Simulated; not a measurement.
# InPd: a line through an energy map

Method: DFT PBE, scalar-relativistic, plane waves, PAW.

## Step 1: Starting point

It takes space group Pm-3m (No. 221, cubic). The conventional cell has a = 3.305 Å, b = 3.305 Å, c = 3.305 Å, α = 90.00°, β = 90.00°, γ = 90.00°. In (site symmetry m-3m) is surrounded by 8 Pd at 2.86 Å. Pd (site symmetry m-3m) has 8 In at 2.86 Å as nearest neighbours.

As a file:

```cif
data_structure
_symmetry_space_group_name_H-M 'Pm-3m'
_symmetry_Int_Tables_number 221
_cell_length_a 3.3053
_cell_length_b 3.3053
_cell_length_c 3.3053
_cell_angle_alpha 90.000
_cell_angle_beta 90.000
_cell_angle_gamma 90.000
_cell_volume 36.11
loop_
_atom_site_label
_atom_site_type_symbol
_atom_site_symmetry_multiplicity
_atom_site_Wyckoff_symbol
_atom_site_fract_x
_atom_site_fract_y
_atom_site_fract_z
_atom_site_occupancy
In1 In 1 a 0.00000 0.00000 0.00000 1
Pd1 Pd 1 b 0.50000 0.50000 0.50000 1
```

It goes back to a database entry, which need not be the stable form.

It is the result of an earlier relaxation at this level (volume 18.05 Å³/atom; gap on the mesh: none (metal)).

## Step 2: The scan

The energy is mapped over two normal modes frozen in (zone-centre modes of the cell shown).

The axes are (1) amplitude of mode 4 (131 cm⁻¹), largest displacement: 11 values from −0.096 Å; (2) amplitude of mode 5 (131 cm⁻¹), largest displacement: 11 values from −0.096 Å.

Nothing else is relaxed (the cell and all other modes fixed). Energies count from the relaxed high-symmetry cell. Points are written as (first, second).

The modes come from a phonon run on the reference cell, made beforehand.

The patterns, per unit of each coordinate (Å):

```tsv
atom	x1	y1	z1	x2	y2	z2
In1	0.927	0.000	0.000	0.000	0.927	0.000
Pd2	-1.000	0.000	0.000	0.000	-1.000	0.000
```

## Step 3: Point (−0.096 Å, −0.096 Å)

The input, input.yaml:

```yaml
crystal:
  lattice:
    - [3.305263596, 0.0, 0.0]
    - [0.0, 3.305263596, 0.0]
    - [0.0, 0.0, 3.305263596]
  atoms:
    - { symbol: In, position: [-0.0269202079, -0.0269202079, 0.0] }
    - { symbol: Pd, position: [0.5290445821, 0.5290445821, 0.5] }
basis:
  ecutwfc: 420
kpoints:
  mp_grid: { grid: [14, 14, 14] }
hamiltonian:
  xc: pbe
scf:
  occupations: { method: gaussian, width: 0.15 }
output:
  forces: true
  stress: true
  eigenvalues: true
```

Command:

```sh
dft run input.yaml --threads 1 --pin off --max-ram 2048MiB --backend cpu --events-out ev --progress --plain --runs-dir out
```

**Question.** How long does this run take on 1 thread of Intel Xeon 6975P-C (Granite Rapids), shared host, and how much memory does it need?

About 12 s, with a peak of 0.66 GiB.
